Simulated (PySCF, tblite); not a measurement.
# AlBH₆O₆, a fragment of a glass network (dimer): NMR shifts, core binding energies and electronic excitations, part 2 of 2

tblite 0.8.0 and PySCF 2.14.0. Atoms count from 0, parts from 1. Earlier steps stand in the parts before.

## 5. Core-electron binding energies: SCAN, X2C

What the job is given:

```
{"job": {"kind": "xps", "holes": 5}, "charge": 0, "multiplicity": 1}
O     -0.217223     2.129924     1.081021
B      0.224032     0.852189     1.181331
O      1.370976     0.385919     1.726228
O     -0.736779    -0.144009     0.881129
Al    -0.284885    -0.891451    -0.876073
O      0.356001    -2.480783    -0.870850
O      0.908744     0.345608    -1.155739
O     -1.914728    -0.565212    -1.356767
H      0.438938     2.812589     1.235939
H      2.054245     1.045830     1.859612
H     -1.598232     0.240787     0.641332
H     -0.203503    -3.252783    -0.779763
H      1.817467     0.069321    -1.292341
H     -2.225723    -0.563244    -2.261545
```

Method: delta-SCF UKS SCAN, pcX-2 on the ionised atom, pcseg-1 elsewhere, spin-free X2C.

What it wrote:

```text
ground state, core basis on atom 0 (O), 177 functions
  cycle   1  E = -722.59739001  |g| = 1.59e+00
  cycle   2  E = -721.73081626  |g| = 2.64e+00
  cycle   3  E = -723.04439678  |g| = 2.01e-01
  cycle   4  E = -723.05007866  |g| = 1.09e-01
  cycle   5  E = -723.05217654  |g| = 1.48e-02
  cycle   6  E = -723.05220204  |g| = 9.46e-03
  cycle   7  E = -723.05221672  |g| = 3.69e-03
  cycle   8  E = -723.05221855  |g| = 5.47e-04
  cycle   9  E = -723.05221965  |g| = 1.21e-04
  E(ground) = -723.10450272 Eh
hole in O 1s of atom 0
  cycle   1  E = -702.41807696  |g| = 2.21e+00
  cycle   2  E = -699.77075788  |g| = 2.66e+00
  cycle   3  E = -702.65113392  |g| = 1.16e+00
  cycle   4  E = -703.16270291  |g| = 3.64e-01
  cycle   5  E = -703.20124832  |g| = 1.74e-01
  cycle   6  E = -703.20978144  |g| = 9.38e-02
  cycle   7  E = -703.21299115  |g| = 1.73e-02
  cycle   8  E = -703.21308571  |g| = 8.44e-03
  cycle   9  E = -703.21311028  |g| = 2.55e-03
  cycle  10  E = -703.21311213  |g| = 6.33e-04
  cycle  11  E = -703.21311382  |g| = 4.12e-04
  E(ion) = -703.26591156 Eh   <S^2> = 0.7607   hole on atom = 1.000   binding energy = 539.836 eV
ground state, core basis on atom 1 (B), 177 functions
  cycle   1  E = -723.02289141  |g| = 8.74e-02
  cycle   2  E = -723.02128218  |g| = 1.22e-01
  cycle   3  E = -723.02391725  |g| = 1.65e-02
  cycle   4  E = -723.02394615  |g| = 9.99e-03
  cycle   5  E = -723.02396658  |g| = 2.01e-03
  cycle   6  E = -723.02396668  |g| = 3.07e-04
  E(ground) = -723.08064365 Eh
hole in B 1s of atom 1
  cycle   1  E = -715.32627182  |g| = 1.18e+00
  cycle   2  E = -713.00320481  |g| = 2.15e+00
  cycle   3  E = -715.44608569  |g| = 7.72e-01
  cycle   4  E = -715.66557935  |g| = 2.73e-01
  cycle   5  E = -715.69436170  |g| = 1.33e-01
  cycle   6  E = -715.69940480  |g| = 7.33e-02
  cycle   7  E = -715.70127641  |g| = 2.45e-02
  cycle   8  E = -715.70150365  |g| = 1.16e-02
  cycle   9  E = -715.70155552  |g| = 3.66e-03
  cycle  10  E = -715.70156151  |g| = 2.06e-03
  cycle  11  E = -715.70156176  |g| = 8.48e-04
  cycle  12  E = -715.70156193  |g| = 5.02e-04
  cycle  13  E = -715.70156302  |g| = 3.11e-04
  E(ion) = -715.75729386 Eh   <S^2> = 0.7740   hole on atom = 1.000   binding energy = 199.278 eV
ground state, core basis on atom 2 (O), 177 functions
  cycle   1  E = -723.05198408  |g| = 9.90e-02
  cycle   2  E = -723.05141703  |g| = 7.08e-02
  cycle   3  E = -723.05174304  |g| = 5.50e-02
  cycle   4  E = -723.05223892  |g| = 4.87e-03
  cycle   5  E = -723.05224383  |g| = 8.29e-04
  cycle   6  E = -723.05224279  |g| = 1.83e-04
  E(ground) = -723.10449654 Eh
hole in O 1s of atom 2
  cycle   1  E = -702.42094896  |g| = 2.21e+00
  cycle   2  E = -699.94000769  |g| = 2.64e+00
  cycle   3  E = -702.72664730  |g| = 1.09e+00
  cycle   4  E = -703.16555163  |g| = 3.70e-01
  cycle   5  E = -703.20853512  |g| = 1.43e-01
  cycle   6  E = -703.21432903  |g| = 7.50e-02
  cycle   7  E = -703.21635274  |g| = 1.62e-02
  cycle   8  E = -703.21643820  |g| = 6.36e-03
  cycle   9  E = -703.21645255  |g| = 2.63e-03
  cycle  10  E = -703.21645383  |g| = 6.95e-04
  cycle  11  E = -703.21645471  |g| = 4.68e-04
  E(ion) = -703.26964436 Eh   <S^2> = 0.7608   hole on atom = 1.000   binding energy = 539.734 eV
ground state, core basis on atom 3 (O), 177 functions
  cycle   1  E = -723.05316970  |g| = 1.19e-01
  cycle   2  E = -723.05099448  |g| = 1.36e-01
  cycle   3  E = -723.05396216  |g| = 3.89e-02
  cycle   4  E = -723.05421839  |g| = 6.29e-03
  cycle   5  E = -723.05422500  |g| = 1.65e-03
  cycle   6  E = -723.05422556  |g| = 2.44e-04
  E(ground) = -723.10615200 Eh
hole in O 1s of atom 3
  cycle   1  E = -702.39455883  |g| = 2.22e+00
  cycle   2  E = -700.53786661  |g| = 2.65e+00
  cycle   3  E = -702.84275604  |g| = 9.30e-01
  cycle   4  E = -703.12005466  |g| = 4.58e-01
  cycle   5  E = -703.18953333  |g| = 1.19e-01
  cycle   6  E = -703.19330567  |g| = 6.84e-02
  cycle   7  E = -703.19505767  |g| = 1.04e-02
  cycle   8  E = -703.19509645  |g| = 3.50e-03
  cycle   9  E = -703.19509917  |g| = 2.21e-03
  cycle  10  E = -703.19510236  |g| = 6.94e-04
  cycle  11  E = -703.19510210  |g| = 3.31e-04
  E(ion) = -703.24747690 Eh   <S^2> = 0.7608   hole on atom = 1.000   binding energy = 540.382 eV
ground state, core basis on atom 4 (Al), 188 functions
  cycle   1  E = -723.10543598  |g| = 2.58e-01
  cycle   2  E = -723.10349350  |g| = 1.50e-01
  cycle   3  E = -723.10470228  |g| = 1.20e-01
  cycle   4  E = -723.10721693  |g| = 1.81e-02
  cycle   5  E = -723.10726699  |g| = 4.47e-03
  cycle   6  E = -723.10726936  |g| = 4.89e-04
  E(ground) = -723.12669108 Eh
hole in Al 2p of atom 4
  cycle   1  E = -719.89089344  |g| = 1.09e+00
  cycle   2  E = -719.90966379  |g| = 9.04e-01
  cycle   3  E = -720.10954217  |g| = 3.21e-01
  cycle   4  E = -720.14752430  |g| = 9.00e-02
  cycle   5  E = -720.14978146  |g| = 3.31e-02
  cycle   6  E = -720.15013905  |g| = 1.65e-02
  cycle   7  E = -720.15023311  |g| = 4.25e-03
  cycle   8  E = -720.15023936  |g| = 1.93e-03
  cycle   9  E = -720.15023979  |g| = 2.34e-04
  E(ion) = -720.17448854 Eh   <S^2> = 0.7515   hole on atom = 1.004   binding energy = 80.334 eV
  2p3/2 = 80.003 eV   2p1/2 = 80.482 eV
```

Run time: 52 s. Hardware: 1 thread of Arm Neoverse V2, shared host; peak memory 0.8 GiB.

The holes in one table. −ε is the ground-state orbital energy:

| hole | stands for | environment | ΔSCF (eV; 2p as the shell's mean) | −ε (eV) | ⟨S²⟩ |
| --- | --- | --- | --- | --- | --- |
| O1s on O0 | O0 | oxygen bonded to B, H | 539.84 | 517.5 | 0.761 |
| B1s on B1 | B1 | boron bonded to 3 O | 199.28 | 182.6 | 0.774 |
| O1s on O2 | O2 | oxygen bonded to B, H | 539.73 | 517.4 | 0.761 |
| O1s on O3 | O3 | donor oxygen of a Lewis adduct | 540.38 | 518.2 | 0.761 |
| Al2p on Al4 | Al4 | aluminium bonded to 4 O | 80.16 | 69.8 | 0.752 |

With the spin-orbit splitting: Al4 2p3/2 80.00, 2p1/2 80.48 eV. The table gives each 2p level as the mean over the whole 2p shell (two parts 2p3/2, one part 2p1/2), which differs a little from the single hole in the log.

## 6. TDDFT and polarisability: CAM-B3LYP/def2-SVPD

Same as in step 5 but for these lines:

```diff
@@ -1,2 +1,2 @@
-{"job": {"kind": "xps", "holes": 5}, "charge": 0, "multiplicity": 1}
+{"job": {"kind": "uv", "xc": "CAM-B3LYP", "basis": "def2-SVPD", "nstates": 6, "ntriplets": 2, "ip": true}, "charge": 0, "multiplicity": 1}
 O     -0.217223     2.129924     1.081021
```

Method: TDDFT CAM-B3LYP/def2-SVPD, vertical, gas phase, core orbitals frozen in the response.

What it wrote:

```text
coarse grid: 12952 points
cycle   1  E = -721.5127567947  dE =  1.100e+00  |g| = 1.473e+00  |ddm| = 5.331e+00
cycle   2  E = -721.2903365357  dE =  2.224e-01  |g| = 1.870e+00  |ddm| = 6.453e+00
cycle   3  E = -721.9216585270  dE = -6.313e-01  |g| = 1.085e-01  |ddm| = 3.391e+00
cycle   4  E = -721.9231956934  dE = -1.537e-03  |g| = 6.291e-02  |ddm| = 3.450e-01
cycle   5  E = -721.9238886128  dE = -6.929e-04  |g| = 7.783e-03  |ddm| = 7.514e-02
cycle   6  E = -721.9239011413  dE = -1.253e-05  |g| = 1.264e-03  |ddm| = 2.612e-02
cycle   7  E = -721.9239014254  dE = -2.841e-07  |g| = 9.600e-04  |ddm| = 3.492e-03
final grid: 122584 points
cycle   8  E = -722.0647207522  dE = -4.825e-05  |g| = 3.135e-03  |ddm| = 6.197e-02
cycle   9  E = -722.0647207839  dE = -3.167e-08  |g| = 3.445e-03  |ddm| = 8.491e-03
cycle  10  E = -722.0647228153  dE = -2.031e-06  |g| = 2.744e-04  |ddm| = 3.556e-03
cycle  11  E = -722.0647228317  dE = -1.643e-08  |g| = 1.791e-04  |ddm| = 7.152e-04
cycle  12  E = -722.0647228376  dE = -5.839e-09  |g| = 3.806e-05  |ddm| = 2.121e-04
cycle  13  E = -722.0647228379  dE = -3.502e-10  |g| = 8.672e-06  |ddm| = 1.067e-04
converged SCF energy = -722.0647228379

Static polarisability (au): isotropic 60.563, principal 54.122 60.866 66.701

Singlet excitations
state   eV       nm        f      main configurations
  1   6.9928    177.3   0.02465   H->L 0.48, H->L+1 0.35
  2   7.2563    170.9   0.03634   H-1->L 0.45, H-1->L+1 0.25
  3   7.3201    169.4   0.06661   H-2->L+1 0.37, H-2->L 0.37
  4   7.7475    160.0   0.05988   H-3->L 0.37, H-3->L+1 0.15, H-1->L+1 0.10
  5   7.8977    157.0   0.04654   H-4->L 0.41, H-4->L+1 0.08
  6   7.9749    155.5   0.02199   H-6->L 0.22, H-3->L+1 0.16, H->L+1 0.11

Triplet excitations (Tamm-Dancoff, eV): 6.7247 6.9765
Vertical ionisation energy (delta-SCF) = 10.6818 eV
Vertical electron affinity (delta-SCF) = -0.5061 eV
```

Wall time 6.1 min (1 thread of Arm Neoverse V2, shared host); peak memory 1.2 GiB.

Frontier orbitals and where they lie:

| orbital | eV | atoms |
| --- | --- | --- |
| HOMO−3 | -10.64 | O6 34 %, O7 31 %, O5 15 % |
| HOMO−2 | -10.11 | O5 44 %, O6 20 %, O7 19 % |
| HOMO−1 | -10.09 | O7 32 %, O5 27 %, O6 25 % |
| HOMO | -9.75 | O5 36 %, O7 27 %, O6 24 % |
| LUMO | -0.05 | B1 29 %, Al4 14 %, O2 12 % |
| LUMO+1 | 0.67 | Al4 41 %, O7 10 %, O5 8 % |
| LUMO+2 | 1.55 | O2 17 %, O0 16 %, O3 13 % |

With each of the 6 states as a Gaussian band of 0.4 eV half-width at 1/e, the curve within the window shown has maxima at 163 nm (ε 6,000) L/(mol cm). Beyond the last state computed it falls off for lack of states. The curve at chosen wavelengths:

```csv
nm,ε (L/mol/cm)
150,1719
152,2762
154,3884
155,4405
157,5249
159,5761
161,5980
162,6017
164,6019
166,5975
168,5872
169,5778
171,5470
173,4979
175,4331
176,3968
178,3215
180,2488
182,1843
183,1561
185,1088
187,730
189,472
190,374
192,229
194,136
```

Further results of this job:

| property | computed |
| --- | --- |
| dipole moment (D) | 3.09 |
| polarisability (Å³) | 8.97 |
| HOMO–LUMO gap (eV) | 9.70 |
| −ε(HOMO) (eV) | 9.75 |

## 7. Summary of results

This closing draws on all 2 parts.

```
                                                    quantity                                             value
                                                 point group                                                C1
                        rotational constants (main isotopes)                              2.56, 1.21, 1.05 GHz
                  $^{1}$H shifts against TMS (PBE0/pcSseg-1)            4.85, 2.83, 2.56, 0.73, 0.36, 0.25 ppm
                 $^{17}$O shifts against H2O (PBE0/pcSseg-1)            95.2, 94.3, 89.2, 29.6, 12.8, 11.5 ppm
            $^{11}$B shifts against BF3·OEt2 (PBE0/pcSseg-1)                                          17.4 ppm
              $^{27}$Al shifts against AlH4- (PBE0/pcSseg-1)                                          -0.9 ppm
O1s binding energies, SCAN/pcX-2 (standing for 3 of 6 atoms)                O3 540.38, O0 539.84, O2 539.73 eV
                            B1s binding energies, SCAN/pcX-2                                      B1 199.28 eV
                           Al2p binding energies, SCAN/pcX-2                                      Al4 80.16 eV
                        lowest singlet (CAM-B3LYP/def2-SVPD)                       6.99 eV (177 nm), f = 0.025
                    brightest single state of those computed                       state 3, 7.32 eV, f = 0.067
                                              lowest triplet                                           6.72 eV
                           vertical ionisation energy (ΔSCF)                                          10.68 eV
                           vertical electron affinity (ΔSCF)  -0.51 eV (unbound: the value hangs on the basis)
```

In words: The start of the PBE0/def2-SVP relaxation was shaken at random by about 0.01 Å, so part of the energy gained, and of the first lengths quoted, undoes that. Relaxing lowered the energy by 0.602 eV in 31 steps; the close pair that moved most is B1–O3, from 1.337 to 1.416 Å (PBE0/def2-SVP). The frame itself reshapes: B1···Al4 goes from 3.15 to 2.74 Å. At SCAN/pcX-2: The O1s levels kept as sound span 0.65 eV, from O2 (oxygen bonded to B, H) up to O3 (donor oxygen of a Lewis adduct). Only 3 of the 6 O atoms are covered by sound results. The lowest singlet, at 6.99 eV, is HOMO→LUMO 0.48, HOMO→LUMO+1 0.35 and is weak; of the 6 states computed, the strongest absorption comes from state 3 at 7.32 eV. The lowest triplet lies 0.27 eV below the lowest singlet (triplets in Tamm-Dancoff, singlets in full TDDFT). The orbital energy would give 9.75 eV for ionisation, ΔSCF gives 10.68 eV. A capped cluster stands for the solid here, so long-range fields and strain are missing, and bands or shifts of the capping hydrogens have no counterpart in it.
